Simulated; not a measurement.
# Si6Te: what a guessed cell relaxes into, part 4 of 4

Where does this trial cell of Si6Te go when cell and atoms are let free?

DFT PBE, scalar-relativistic, plane waves, PAW. The steps go on from the part before.

## Step 6: Variant: ecutwfc 25.7 Ry, mp_grid.grid [9, 9, 9], f_tol 0.001, max_displacement 0.05

input.yaml

```yaml
crystal:
  lattice:
    - [5.8807092313, 0.0, 0.0]
    - [0.0, 5.8807092313, 0.0]
    - [0.0, 0.0, 5.8807092313]
  atoms:
    - { symbol: Si, position: [0.792055293, 0.5, 0.5] }
    - { symbol: Si, position: [0.207944707, 0.5, 0.5] }
    - { symbol: Si, position: [0.5, 0.5, 0.792055293] }
    - { symbol: Si, position: [0.5, 0.5, 0.207944707] }
    - { symbol: Si, position: [0.5, 0.207944707, 0.5] }
    - { symbol: Si, position: [0.5, 0.792055293, 0.5] }
    - { symbol: Te, position: [0.0, 0.0, 0.0] }
basis:
  ecutwfc: "25.7 Ry"
kpoints:
  mp_grid: { grid: [9, 9, 9] }
hamiltonian:
  xc: pbe
scf:
  occupations: { method: gaussian, width: 0.1 }
output:
  forces: true
  eigenvalues: true
  stress: true
relax:
  adjacent_minimum: "off"
  f_tol: 0.001
  max_steps: 80
  cell: { stress_tol: 0.05 }
  max_displacement: 0.05
```

Command:

```console
$ dft run input.yaml --threads 1 --pin off --max-ram 2048MiB --backend cpu --events-out ev --progress --plain --runs-dir out
```

What it wrote:

```text
Warning: basis.ecutwfc = 349.6663132609458 eV is below the records' recommended 420 eV, and the density's cutoff is lower with it unless basis.ecutrho_ratio is high enough to keep the records' density cutoff: compare with a run at a higher cutoff
Warning: RAYON_NUM_THREADS=1 ignored (pool sized by the plan → 1); use --threads N
The last accepted step is kept in <dir> (removed where the run ends without a failure and the disk answers)
Engine: dft, aarch64-unknown-linux-gnu
Pseudopotentials: kind: paw
Pseudopotential: Si, paw, valence charge 4, recommended cutoff 420 eV (normal), Si.paw
Pseudopotential: Te, paw, valence charge 16, recommended cutoff 420 eV (normal), Te.paw
Functional definition: PBE
  parameter kappa = 0.804
  parameter beta = 0.06672455060314922
  exchange = pbe_x(kappa = kappa, mu = beta*pi^2/3)
  correlation = pbe_c(beta = beta)
Crystal: 7 atoms, lattice volume = 203.371 Å³
Basis set: ecut = 349.6663132609458 eV, 2969 PW (Γ), exchange–correlation on 72×72×72 points (8 copies of the dense FFT grid, shifted against one another)
Bands: 27, of which v1, the nominal top of the filled ones, is band 20 counted from 1 (19 counted from 0)
Symmetry: 48 space group operations
Space group: Pm-3m (ITA 221), of the structure as read, at distance tolerance 5.9e-5 Å
k-points: 35 of 729
Non-local potential: Si, projectors of the file, l = 0: 2, l = 1: 2, l = 2: 2
Non-local potential: Te, projectors of the file, l = 0: 2, l = 1: 2, l = 2: 2, l = 3: 2
PAW form: soft (Blöchl's): semilocal exchange-correlation on the pseudo side does not see the compensation charge
PAW one-centre angular grid: Si, 110 points (default); XC on 64 Gauss nodes
PAW one-centre angular grid: Te, 590 points (default); XC on 64 Gauss nodes
Initial density: superposition of atomic densities (neutral atoms: chi_scale 0, normalization atom), corrected by the library's trained network
Initial wavefunctions: pseudopotential atomic-orbital guess
Functional: x = pbe(κ = 0.804, μ = 0.2195149727645171), c = pbe(β = 0.06672455060314922)
SCF iter   1: F=—  HF=-10788.698070 eV  |F-HF|=—  |Δ(HF+E_count)|=         —  Δρ=4.58e-3  dr2=1.70e-1  ethr=1.77e-3  ⟨swp⟩=8.0  Hψ=5125  notcnv=0
preconditioner: auto → Kerker (q_TF=auto, 2.081 Å⁻¹)  [metal: Δε(μ)=0.021 eV  Ē_g=6.683 eV  σ=0.100 eV  W_gap=0.12  n_scr=26 (ndim 8)  ℏωp=14.3 eV  f_vac=0.006  D(μ)=9.21/eV (n_scr^D=80)]
SCF iter   2: F=—  HF=-10788.689670 eV  |F-HF|=—  |Δ(HF+E_count)|=   8.40e-3  Δρ=2.20e-3  dr2=3.35e-2  ethr=4.26e-4  ⟨swp⟩=1.0  Hψ=1225  notcnv=0
SCF iter   3: F=—  HF=-10788.689732 eV  |F-HF|=—  |Δ(HF+E_count)|=   6.25e-5  Δρ=4.42e-4  dr2=6.24e-4  ethr=8.38e-5  ⟨swp⟩=1.2  Hψ=911  notcnv=0  defer=1
SCF iter   4: F=—  HF=-10788.690164 eV  |F-HF|=—  |Δ(HF+E_count)|=   4.32e-4  Δρ=1.81e-4  dr2=1.51e-4  ethr=1.56e-6  ⟨swp⟩=2.6  Hψ=1618  notcnv=0  defer=1
SCF iter   5: F=—  HF=-10788.690184 eV  |F-HF|=—  |Δ(HF+E_count)|=   2.00e-5  Δρ=6.30e-5  dr2=3.01e-5  ethr=3.78e-7  ⟨swp⟩=2.4  Hψ=1597  notcnv=0  defer=1
SCF iter   6: F=—  HF=-10788.690318 eV  |F-HF|=—  |Δ(HF+E_count)|=   1.34e-4  Δρ=1.54e-5  dr2=1.05e-6  ethr=7.52e-8  ⟨swp⟩=2.1  Hψ=1308  notcnv=0  defer=1
SCF iter   7: F=—  HF=-10788.690319 eV  |F-HF|=—  |Δ(HF+E_count)|=   1.07e-6  Δρ=9.32e-6  dr2=5.42e-7  ethr=2.50e-10  ⟨swp⟩=10.9  Hψ=4706  notcnv=0
SCF iter   8: F=-10788.690319 eV  HF=-10788.690319 eV  |F-HF|=1.91e-8  |Δ(HF+E_count)|=   1.35e-7  Δρ=2.11e-6  dr2=1.68e-8  ethr=2.50e-10  ⟨swp⟩=3.2  Hψ=3818  notcnv=0
SCF 1 converged in 8 iterations: F = -10788.690319 eV  dr2 = 1.68e-8
relax step   1: F+E_penalty+E_count = -10788.69031936 eV  Δ(F+E_penalty+E_count) = +0.000e0 eV  max|allowed force component| = 9.900e-2 eV/Å  Δτ_max = 0.0000 Å  P = +0.501 GPa  Ω = 203.371 Å³  (8 SCF iters, dr2 threshold 1.00e-7 eV, accepted)
Crystal: 7 atoms, lattice volume = 204.502 Å³
Initial density: handed on by an earlier stage of this run
Initial wavefunctions: those handed on with the density
iter 1 solved again at ethr=8.51e-6 eV; its pass at ethr=3.10e-3 eV (dr2=3.40e-3 eV) is discarded
SCF iter   1: F=—  HF=-10788.692296 eV  |F-HF|=—  |Δ(HF+E_count)|=         —  Δρ=5.39e-4  dr2=3.61e-3  ethr=8.51e-6  ⟨swp⟩=1.6  Hψ=4240  notcnv=0
preconditioner: auto → Kerker (q_TF=auto, 2.079 Å⁻¹)  [metal: Δε(μ)=0.007 eV  Ē_g=6.676 eV  σ=0.100 eV  W_gap=0.04  n_scr=26 (ndim 8)  ℏωp=14.2 eV  f_vac=0.005  D(μ)=8.34/eV (n_scr^D=80)]
SCF iter   2: F=—  HF=-10788.691970 eV  |F-HF|=—  |Δ(HF+E_count)|=   3.26e-4  Δρ=2.44e-4  dr2=6.21e-4  ethr=8.51e-6  ⟨swp⟩=1.0  Hψ=945  notcnv=0
SCF iter   3: F=—  HF=-10788.692022 eV  |F-HF|=—  |Δ(HF+E_count)|=   5.21e-5  Δρ=5.44e-5  dr2=1.14e-5  ethr=1.55e-6  ⟨swp⟩=1.9  Hψ=1121  notcnv=0
SCF iter   4: F=—  HF=-10788.692025 eV  |F-HF|=—  |Δ(HF+E_count)|=   3.73e-6  Δρ=1.63e-5  dr2=1.14e-6  ethr=2.85e-8  ⟨swp⟩=2.4  Hψ=1386  notcnv=0
iter 5 did not close the SCF: its close was put off for the readings that it lacked (scf_convergence_deferred on its scf_iter line)
SCF iter   5: F=-10788.692026 eV  HF=-10788.692026 eV  |F-HF|=6.02e-9  |Δ(HF+E_count)|=   6.06e-7  Δρ=5.77e-6  dr2=1.84e-7  ethr=2.86e-9  ⟨swp⟩=2.3  Hψ=1526  notcnv=0
SCF iter   6: F=-10788.692026 eV  HF=-10788.692026 eV  |F-HF|=2.56e-8  |Δ(HF+E_count)|=   6.43e-8  Δρ=2.49e-6  dr2=2.77e-8  ethr=4.60e-10  ⟨swp⟩=2.5  Hψ=3420  notcnv=0
SCF 2 converged in 6 iterations: F = -10788.692026 eV  dr2 = 2.77e-8
relax step   2: F+E_penalty+E_count = -10788.69202608 eV  Δ(F+E_penalty+E_count) = -1.707e-3 eV  max|allowed force component| = 3.425e-2 eV/Å  Δτ_max = 0.0007 Å  P = +0.266 GPa  Ω = 204.502 Å³  energy of the carried Pulay correction = -1.272e-3 eV  (6 SCF iters, dr2 threshold 6.27e-7 eV, accepted)
Crystal: 7 atoms, lattice volume = 206.164 Å³
Basis set: ecut = 349.6663132609458 eV, 3071 PW (Γ), exchange–correlation on 72×72×72 points (8 copies of the dense FFT grid, shifted against one another)
iter 1 solved again at ethr=1.19e-5 eV; its pass at ethr=3.10e-3 eV (dr2=4.75e-3 eV) is discarded
SCF iter   1: F=—  HF=-10788.691860 eV  |F-HF|=—  |Δ(HF+E_count)|=         —  Δρ=6.42e-4  dr2=5.03e-3  ethr=1.19e-5  ⟨swp⟩=2.2  Hψ=4694  notcnv=0
preconditioner: auto → Kerker (q_TF=auto, 2.076 Å⁻¹)  [metal: Δε(μ)=0.009 eV  Ē_g=6.653 eV  σ=0.100 eV  W_gap=0.05  n_scr=26 (ndim 8)  ℏωp=14.2 eV  f_vac=0.007  D(μ)=8.34/eV (n_scr^D=80)]
SCF iter   2: F=—  HF=-10788.691473 eV  |F-HF|=—  |Δ(HF+E_count)|=   3.86e-4  Δρ=2.91e-4  dr2=8.10e-4  ethr=1.19e-5  ⟨swp⟩=1.0  Hψ=945  notcnv=0
SCF iter   3: F=—  HF=-10788.691391 eV  |F-HF|=—  |Δ(HF+E_count)|=   8.26e-5  Δρ=7.26e-5  dr2=1.59e-5  ethr=2.03e-6  ⟨swp⟩=1.0  Hψ=945  notcnv=0
SCF iter   4: F=—  HF=-10788.691539 eV  |F-HF|=—  |Δ(HF+E_count)|=   1.49e-4  Δρ=1.85e-5  dr2=1.45e-6  ethr=3.98e-8  ⟨swp⟩=2.7  Hψ=1430  notcnv=0
SCF iter   5: F=—  HF=-10788.691540 eV  |F-HF|=—  |Δ(HF+E_count)|=   7.49e-7  Δρ=7.00e-6  dr2=3.92e-7  ethr=3.62e-9  ⟨swp⟩=2.0  Hψ=1424  notcnv=0
SCF iter   6: F=-10788.691540 eV  HF=-10788.691540 eV  |F-HF|=2.75e-8  |Δ(HF+E_count)|=  3.97e-10  Δρ=2.41e-6  dr2=3.26e-8  ethr=4.41e-10  ⟨swp⟩=5.6  Hψ=3282  notcnv=0
SCF 3 converged in 6 iterations: F = -10788.691540 eV  dr2 = 3.26e-8
relax step   3: F+E_penalty+E_count = -10788.69154002 eV  Δ(F+E_penalty+E_count) = +4.861e-4 eV  max|allowed force component| = 1.445e-2 eV/Å  Δτ_max = 0.0010 Å  P = +0.011 GPa  Ω = 206.164 Å³  energy of the carried Pulay correction = -3.129e-3 eV  (6 SCF iters, dr2 threshold 1.76e-7 eV, accepted)
Crystal: 7 atoms, lattice volume = 206.466 Å³
iter 1 solved again at ethr=1.82e-7 eV; its pass at ethr=3.10e-3 eV (dr2=7.30e-5 eV) is discarded
SCF iter   1: F=—  HF=-10788.691123 eV  |F-HF|=—  |Δ(HF+E_count)|=         —  Δρ=1.04e-4  dr2=7.67e-5  ethr=1.82e-7  ⟨swp⟩=2.7  Hψ=5015  notcnv=0
preconditioner: auto → Kerker (q_TF=auto, 2.075 Å⁻¹)  [metal: Δε(μ)=0.016 eV  Ē_g=6.652 eV  σ=0.100 eV  W_gap=0.09  n_scr=26 (ndim 8)  ℏωp=14.2 eV  f_vac=0.007  D(μ)=8.47/eV (n_scr^D=80)]
SCF iter   2: F=—  HF=-10788.691268 eV  |F-HF|=—  |Δ(HF+E_count)|=   1.45e-4  Δρ=5.33e-5  dr2=1.32e-5  ethr=1.82e-7  ⟨swp⟩=1.0  Hψ=945  notcnv=0
SCF iter   3: F=—  HF=-10788.691270 eV  |F-HF|=—  |Δ(HF+E_count)|=   1.71e-6  Δρ=1.06e-5  dr2=1.88e-7  ethr=3.30e-8  ⟨swp⟩=1.3  Hψ=1000  notcnv=0
SCF iter   4: F=—  HF=-10788.691271 eV  |F-HF|=—  |Δ(HF+E_count)|=   9.21e-7  Δρ=2.11e-6  dr2=2.57e-8  ethr=4.71e-10  ⟨swp⟩=2.3  Hψ=1472  notcnv=0
iter 5 did not close the SCF: its close was put off for the readings that it lacked (scf_convergence_deferred on its scf_iter line)
SCF iter   5: F=-10788.691271 eV  HF=-10788.691271 eV  |F-HF|=1.40e-9  |Δ(HF+E_count)|=  4.42e-10  Δρ=8.47e-7  dr2=3.00e-9  ethr=6.42e-11  ⟨swp⟩=2.0  Hψ=1412  notcnv=0
SCF iter   6: F=-10788.691271 eV  HF=-10788.691271 eV  |F-HF|=1.95e-10  |Δ(HF+E_count)|=  3.00e-10  Δρ=3.25e-7  dr2=4.18e-10  ethr=7.50e-12  ⟨swp⟩=2.4  Hψ=3211  notcnv=0
SCF 4 converged in 6 iterations: F = -10788.691271 eV  dr2 = 4.18e-10
relax step   4: F+E_penalty+E_count = -10788.69127099 eV  Δ(F+E_penalty+E_count) = +2.690e-4 eV  max|allowed force component| = 7.033e-3 eV/Å  Δτ_max = 0.0009 Å  P = -0.005 GPa  Ω = 206.466 Å³  energy of the carried Pulay correction = -3.465e-3 eV  (6 SCF iters, dr2 threshold 1.31e-8 eV, accepted)
Crystal: 7 atoms, lattice volume = 206.548 Å³
iter 1 solved again at ethr=3.53e-8 eV; its pass at ethr=3.10e-3 eV (dr2=1.41e-5 eV) is discarded
SCF iter   1: F=—  HF=-10788.691038 eV  |F-HF|=—  |Δ(HF+E_count)|=         —  Δρ=5.67e-5  dr2=1.66e-5  ethr=3.53e-8  ⟨swp⟩=2.3  Hψ=4831  notcnv=0
preconditioner: auto → Kerker (q_TF=auto, 2.075 Å⁻¹)  [metal: Δε(μ)=0.021 eV  Ē_g=6.653 eV  σ=0.100 eV  W_gap=0.12  n_scr=26 (ndim 8)  ℏωp=14.2 eV  f_vac=0.007  D(μ)=8.48/eV (n_scr^D=80)]
SCF iter   2: F=—  HF=-10788.691189 eV  |F-HF|=—  |Δ(HF+E_count)|=   1.51e-4  Δρ=2.99e-5  dr2=4.32e-6  ethr=3.53e-8  ⟨swp⟩=2.3  Hψ=1244  notcnv=0
SCF iter   3: F=—  HF=-10788.691188 eV  |F-HF|=—  |Δ(HF+E_count)|=   1.01e-6  Δρ=4.45e-6  dr2=5.39e-8  ethr=1.08e-8  ⟨swp⟩=2.1  Hψ=1318  notcnv=0
SCF iter   4: F=—  HF=-10788.691188 eV  |F-HF|=—  |Δ(HF+E_count)|=   5.85e-8  Δρ=1.86e-6  dr2=1.28e-8  ethr=1.35e-10  ⟨swp⟩=2.2  Hψ=1610  notcnv=0
iter 5 did not close the SCF: its close was put off for the readings that it lacked (scf_convergence_deferred on its scf_iter line)
SCF iter   5: F=-10788.691188 eV  HF=-10788.691188 eV  |F-HF|=1.09e-10  |Δ(HF+E_count)|=   2.66e-9  Δρ=5.46e-7  dr2=2.05e-9  ethr=3.21e-11  ⟨swp⟩=2.0  Hψ=1489  notcnv=0
SCF iter   6: F=-10788.691188 eV  HF=-10788.691188 eV  |F-HF|=3.77e-10  |Δ(HF+E_count)|=  5.95e-10  Δρ=3.36e-7  dr2=4.68e-10  ethr=5.13e-12  ⟨swp⟩=2.5  Hψ=3211  notcnv=0
SCF 5 converged in 6 iterations: F = -10788.691188 eV  dr2 = 4.68e-10
relax step   5: F+E_penalty+E_count = -10788.69118797 eV  Δ(F+E_penalty+E_count) = +8.302e-5 eV  max|allowed force component| = 2.963e-3 eV/Å  Δτ_max = 0.0006 Å  P = +0.006 GPa  Ω = 206.548 Å³  energy of the carried Pulay correction = -3.556e-3 eV  (6 SCF iters, dr2 threshold 3.09e-9 eV, accepted)
Crystal: 7 atoms, lattice volume = 206.556 Å³
iter 1 solved again at ethr=6.44e-9 eV; its pass at ethr=3.10e-3 eV (dr2=2.58e-6 eV) is discarded
SCF iter   1: F=—  HF=-10788.691026 eV  |F-HF|=—  |Δ(HF+E_count)|=         —  Δρ=1.73e-5  dr2=2.81e-6  ethr=6.44e-9  ⟨swp⟩=1.7  Hψ=4255  notcnv=0
preconditioner: auto → Kerker (q_TF=auto, 2.075 Å⁻¹)  [metal: Δε(μ)=0.019 eV  Ē_g=6.652 eV  σ=0.100 eV  W_gap=0.11  n_scr=26 (ndim 8)  ℏωp=14.2 eV  f_vac=0.007  D(μ)=8.48/eV (n_scr^D=80)]
SCF iter   2: F=—  HF=-10788.691181 eV  |F-HF|=—  |Δ(HF+E_count)|=   1.55e-4  Δρ=8.14e-6  dr2=5.20e-7  ethr=6.44e-9  ⟨swp⟩=2.0  Hψ=1354  notcnv=0
SCF iter   3: F=—  HF=-10788.691181 eV  |F-HF|=—  |Δ(HF+E_count)|=   1.15e-7  Δρ=1.40e-6  dr2=7.82e-9  ethr=1.30e-9  ⟨swp⟩=2.0  Hψ=1249  notcnv=0
SCF iter   4: F=—  HF=-10788.691181 eV  |F-HF|=—  |Δ(HF+E_count)|=   1.62e-9  Δρ=7.31e-7  dr2=1.93e-9  ethr=1.95e-11  ⟨swp⟩=2.1  Hψ=1467  notcnv=0
iter 5 did not close the SCF: its close was put off for the readings that it lacked (scf_convergence_deferred on its scf_iter line)
SCF iter   5: F=-10788.691181 eV  HF=-10788.691181 eV  |F-HF|=2.18e-11  |Δ(HF+E_count)|=  6.84e-10  Δρ=2.76e-7  dr2=2.24e-10  ethr=4.84e-12  ⟨swp⟩=2.0  Hψ=1432  notcnv=0
SCF iter   6: F=-10788.691181 eV  HF=-10788.691181 eV  |F-HF|=1.46e-11  |Δ(HF+E_count)|=  9.09e-11  Δρ=7.74e-8  dr2=2.85e-11  ethr=1.00e-12  ⟨swp⟩=3.0  Hψ=3407  notcnv=0
SCF 6 converged in 6 iterations: F = -10788.691181 eV  dr2 = 2.85e-11
relax step   6: F+E_penalty+E_count = -10788.69118086 eV  Δ(F+E_penalty+E_count) = +7.108e-6 eV  max|allowed force component| = 7.549e-5 eV/Å  Δτ_max = 0.0001 Å  P = -0.000 GPa  Ω = 206.556 Å³  energy of the carried Pulay correction = -3.565e-3 eV  (6 SCF iters, dr2 threshold 5.49e-10 eV, accepted)
Basis set: ecut = 349.6663132609458 eV, 3071 PW (Γ), exchange–correlation on 80×80×80 points (8 copies of the dense FFT grid, shifted against one another)
Initial wavefunctions: pseudopotential atomic-orbital guess (no wavefunctions were taken with the density)
iter 1 solved again at ethr=2.83e-6 eV; its pass at ethr=3.10e-3 eV (dr2=1.13e-3 eV) is discarded
SCF iter   1: F=—  HF=-10788.694708 eV  |F-HF|=—  |Δ(HF+E_count)|=         —  Δρ=6.56e-5  dr2=5.65e-7  ethr=2.83e-6  ⟨swp⟩=2.4  Hψ=7073  notcnv=0
eigensolver tolerance schedule: the retry pair's looser diagonalisation over-reported the residual by 2001.44 of it (diagonalisation noise at an unbounded share of the residual, at the tolerance the schedule requests for it); recorded, not acted on — ethr = c·dr2/N_el stays at c = 1.0e-1
preconditioner: auto → Kerker (q_TF=auto, 2.075 Å⁻¹)  [metal: Δε(μ)=0.019 eV  Ē_g=6.652 eV  σ=0.100 eV  W_gap=0.11  n_scr=26 (ndim 8)  ℏωp=14.2 eV  f_vac=0.006  D(μ)=8.49/eV (n_scr^D=80)]
SCF iter   2: F=—  HF=-10788.694898 eV  |F-HF|=—  |Δ(HF+E_count)|=   1.90e-4  Δρ=3.32e-5  dr2=2.09e-7  ethr=1.41e-9  ⟨swp⟩=3.2  Hψ=1989  notcnv=0
SCF iter   3: F=—  HF=-10788.694953 eV  |F-HF|=—  |Δ(HF+E_count)|=   5.50e-5  Δρ=4.61e-6  dr2=4.74e-9  ethr=5.21e-10  ⟨swp⟩=2.0  Hψ=1648  notcnv=0
SCF iter   4: F=—  HF=-10788.694954 eV  |F-HF|=—  |Δ(HF+E_count)|=   9.10e-7  Δρ=9.68e-7  dr2=1.31e-9  ethr=1.18e-11  ⟨swp⟩=2.1  Hψ=1473  notcnv=0
iter 5 did not close the SCF: its close was put off for the readings that it lacked (scf_convergence_deferred on its scf_iter line)
SCF iter   5: F=-10788.694954 eV  HF=-10788.694954 eV  |F-HF|=1.24e-10  |Δ(HF+E_count)|=   2.43e-8  Δρ=1.30e-7  dr2=4.35e-11  ethr=3.28e-12  ⟨swp⟩=2.1  Hψ=1488  notcnv=0
SCF iter   6: F=-10788.694954 eV  HF=-10788.694954 eV  |F-HF|=9.09e-12  |Δ(HF+E_count)|=  1.33e-10  Δρ=3.89e-8  dr2=6.58e-12  ethr=1.00e-12  ⟨swp⟩=4.4  Hψ=3705  notcnv=0
SCF 7 converged in 6 iterations: F = -10788.694954 eV  dr2 = 6.58e-12
relax step   7: F+E_penalty+E_count = -10788.69495433 eV  Δ(F+E_penalty+E_count) = -3.773e-3 eV  max|allowed force component| = 4.130e-4 eV/Å  Δτ_max = 0.0000 Å  P = +0.019 GPa  Ω = 206.556 Å³  stress off target by 1.90e-2 GPa  SCF on the basis re-selected at this cell (its energy is not comparable with the rows above)  (6 SCF iters)
basis re-selected at this cell: Δ(F+E_penalty+E_count) = -3.773e-3 eV, ΔP = +0.019 GPa vs the last step (what re-selecting the basis moved, of the pressure what is left beyond the Pulay correction that the steps carried, after the strain that the cell walked since its last selection, with what the two solves' SCF thresholds leave and, on support functions, any second-order correction that the steps lacked; it is no measure of the basis error at this ecutwfc). The dense FFT grid was sized anew with the basis: this SCF ran on 40×40×40 points, the steps before it on 36×36×36, so part of this shift can come from that change (see relax.cell in the input reference). This SCF's stress stands 1.90e-2 GPa from its target on what of the cell is left free (relax.cell.stress_tol is 5.00e-2 GPa) and its largest allowed force component is 4.13e-4 eV/Å (relax.f_tol is 1.00e-3 eV/Å): within both
SCF converged after 6 iterations
Free energy (F): -10788.694954 eV
Harris-Foulkes:  -10788.694954 eV  (|F-HF|=9.09e-12)
Internal energy: -10788.652531 eV  (E = F + TS)
E sigma→0 (E₀):  -10788.673743 eV
Entropy (-TS):   -0.042423 eV (-6.060 meV/atom)
Fermi energy:    3.816698 eV
--- Per-component energies (eV) ---
  E_band       = -349.616095
  E_kinetic    = 412.390326
  E_local      = -2134.283753  (includes V_loc(G=0)·N_el)
  E_nonlocal   = -153.176587
  E_hartree    = 1147.412702
  E_xc         = -450.390403
  E_vxc        = -377.120287  (∫ρ·V_xc dr)
  E_paw        = -7736.089036  (= ΣΔE_a)
  E_vpaw       = -392.250700  (= ΣTr[D̂ρ^β])
  E_aug_tail   = -0.000406  (compensation charges beyond the density's cutoff)
  E_ewald      = -1874.515374
  E_smearing   = -0.042423  (= −TS)
  E_closure    = 0.000000  (closes the sum)
  Σ components = -10788.694954   (vs F -10788.694954, Δ=0.00e0)
--- Forces (eV/Å), atoms counted from 1 ---
  atom   1  Si    -0.00041296     0.00000000    -0.00000000
  atom   2  Si     0.00041296    -0.00000000     0.00000000
  atom   3  Si     0.00000000     0.00000000    -0.00041296
  atom   4  Si    -0.00000000    -0.00000000     0.00041296
  atom   5  Si    -0.00000000     0.00041296    -0.00000000
  atom   6  Si     0.00000000    -0.00041296     0.00000000
  atom   7  Te    -0.00000000    -0.00000000     0.00000000
  max |Σ_I F_I| component: 2.84e-17 eV/Å
--- Stress (GPa, compression-positive) ---
        0.019032      -0.000000      -0.000000
       -0.000000       0.019032      -0.000000
       -0.000000      -0.000000       0.019032
  P = ⅓ Tr σ = 0.0190 GPa (0.190 kbar)
--- Band table (eV; the first three rows and the last of 35) ---
  k-point 0: bands = ["-31.5356", "-31.5356", "-31.5356", "-31.5353", "-31.5353", "-9.1877", "-5.2669", "-3.9959", "-3.9959", "-3.9959", "-3.3417", "-3.3417", "-1.8708", "1.4488", "1.4488", "1.4488", "3.2707", "3.2707", "3.2707", "4.0003", "4.0003", "4.0003", "5.8806", "5.8806", "5.8806", "7.2428", "7.2428"]
  k-point 1: bands = ["-31.5356", "-31.5356", "-31.5356", "-31.5352", "-31.5352", "-9.1712", "-5.2817", "-4.3520", "-3.9883", "-3.9883", "-3.3395", "-2.9687", "-1.7702", "1.3215", "1.3215", "1.4527", "3.3004", "3.3577", "3.3577", "3.9491", "4.1187", "4.1187", "5.4736", "5.8847", "5.8847", "6.6892", "7.3205"]
  k-point 2: bands = ["-31.5356", "-31.5356", "-31.5356", "-31.5353", "-31.5352", "-9.1281", "-5.3563", "-4.7616", "-3.9691", "-3.9691", "-3.3341", "-2.6086", "-1.3367", "1.0580", "1.0580", "1.4615", "3.3839", "3.5225", "3.5225", "3.8283", "4.3648", "4.3648", "4.5141", "6.0001", "6.0001", "6.0039", "7.4993"]
  k-point 34: bands = ["-31.5356", "-31.5356", "-31.5356", "-31.5353", "-31.5353", "-8.7222", "-5.3835", "-5.3835", "-5.3722", "-5.2269", "0.0270", "0.0270", "0.0480", "0.2678", "0.2678", "0.4089", "2.2403", "2.2403", "3.3310", "3.8297", "3.8938", "3.8938", "6.0022", "6.1902", "6.1902", "6.7225", "6.7225"]
--- Relaxed structure (6 steps of the walk, 6 accepted, 1 SCFs on fresh bases) ---
  F+E_penalty+E_count = -10788.69495433 eV   max|allowed force component| = 4.130e-4 eV/Å   (the final SCF, on the basis selected at the relaxed cell)
  cell:  # Å, volume = 206.5560 Å³
    - [5.911249458094109, 5.742995200377367e-34, -1.143520904479921e-34]
    - [5.742995200377367e-34, 5.911249458094109, -1.6049416203226965e-35]
    - [-1.143520904479921e-34, -1.6049416203226965e-35, 5.911249458094109]
  atoms:
    - { symbol: Si, position: [0.7917581316160583, 0.5, 0.5] }
    - { symbol: Si, position: [0.20824186838394135, 0.5, 0.5] }
    - { symbol: Si, position: [0.5, 0.5, 0.7917581316160583] }
    - { symbol: Si, position: [0.5, 0.5, 0.20824186838394135] }
    - { symbol: Si, position: [0.5, 0.20824186838394135, 0.5] }
    - { symbol: Si, position: [0.5, 0.7917581316160583, 0.5] }
    - { symbol: Te, position: [-2.897178221260236e-20, -3.160558059556646e-20, -2.633798382963853e-21] }
```

Run time: 61 s. Hardware: 1 thread of Arm Neoverse V2, shared host; peak memory 0.44 GiB.

```
    run     ending  energy change  pressure (GPa)  gap (eV)  force (eV/Å)  cycles  time
 step 5  converged              0             0.0      0.00          0.00       -  43 s
variant  converged  -5.0 meV/atom             0.0      0.00          0.00       -  61 s
```

Changing the cutoff, k-point mesh, convergence setting and walk settings moves the energy by -5.0 meV/atom, and the final volume goes from 209.22 to 206.56 Å³. More than one kind of setting changed, and this run alone doesn't tell their shares apart. The log warns that the cutoff is under what these potentials recommend, so the shift holds truncation error.

## Step 7: Outcome

This closing draws on all 4 parts. Changes of volume or cell count from the first structure of part 1.

```
                              quantity                                                                      value
symmetry at the end (tolerance 0.05 Å)                                                space group Pm-3m (No. 221)
                     conventional cell  a = 5.937 Å, b = 5.937 Å, c = 5.937 Å, α = 90.00°, β = 90.00°, γ = 90.00°
                                volume                                                              29.89 Å³/atom
              energy over the elements                                                              +0.88 eV/atom
                       gap on the mesh                                                               none (metal)
```

The space group Pm-3m (No. 221) is kept, and the volume per atom grows by 76.6 % from the first guess. The formation energy is positive, so the separate elements lie lower. No finished test with a distortion of lower symmetry is shown, so the end may be a saddle point. Spin-orbit coupling is left out for Te.
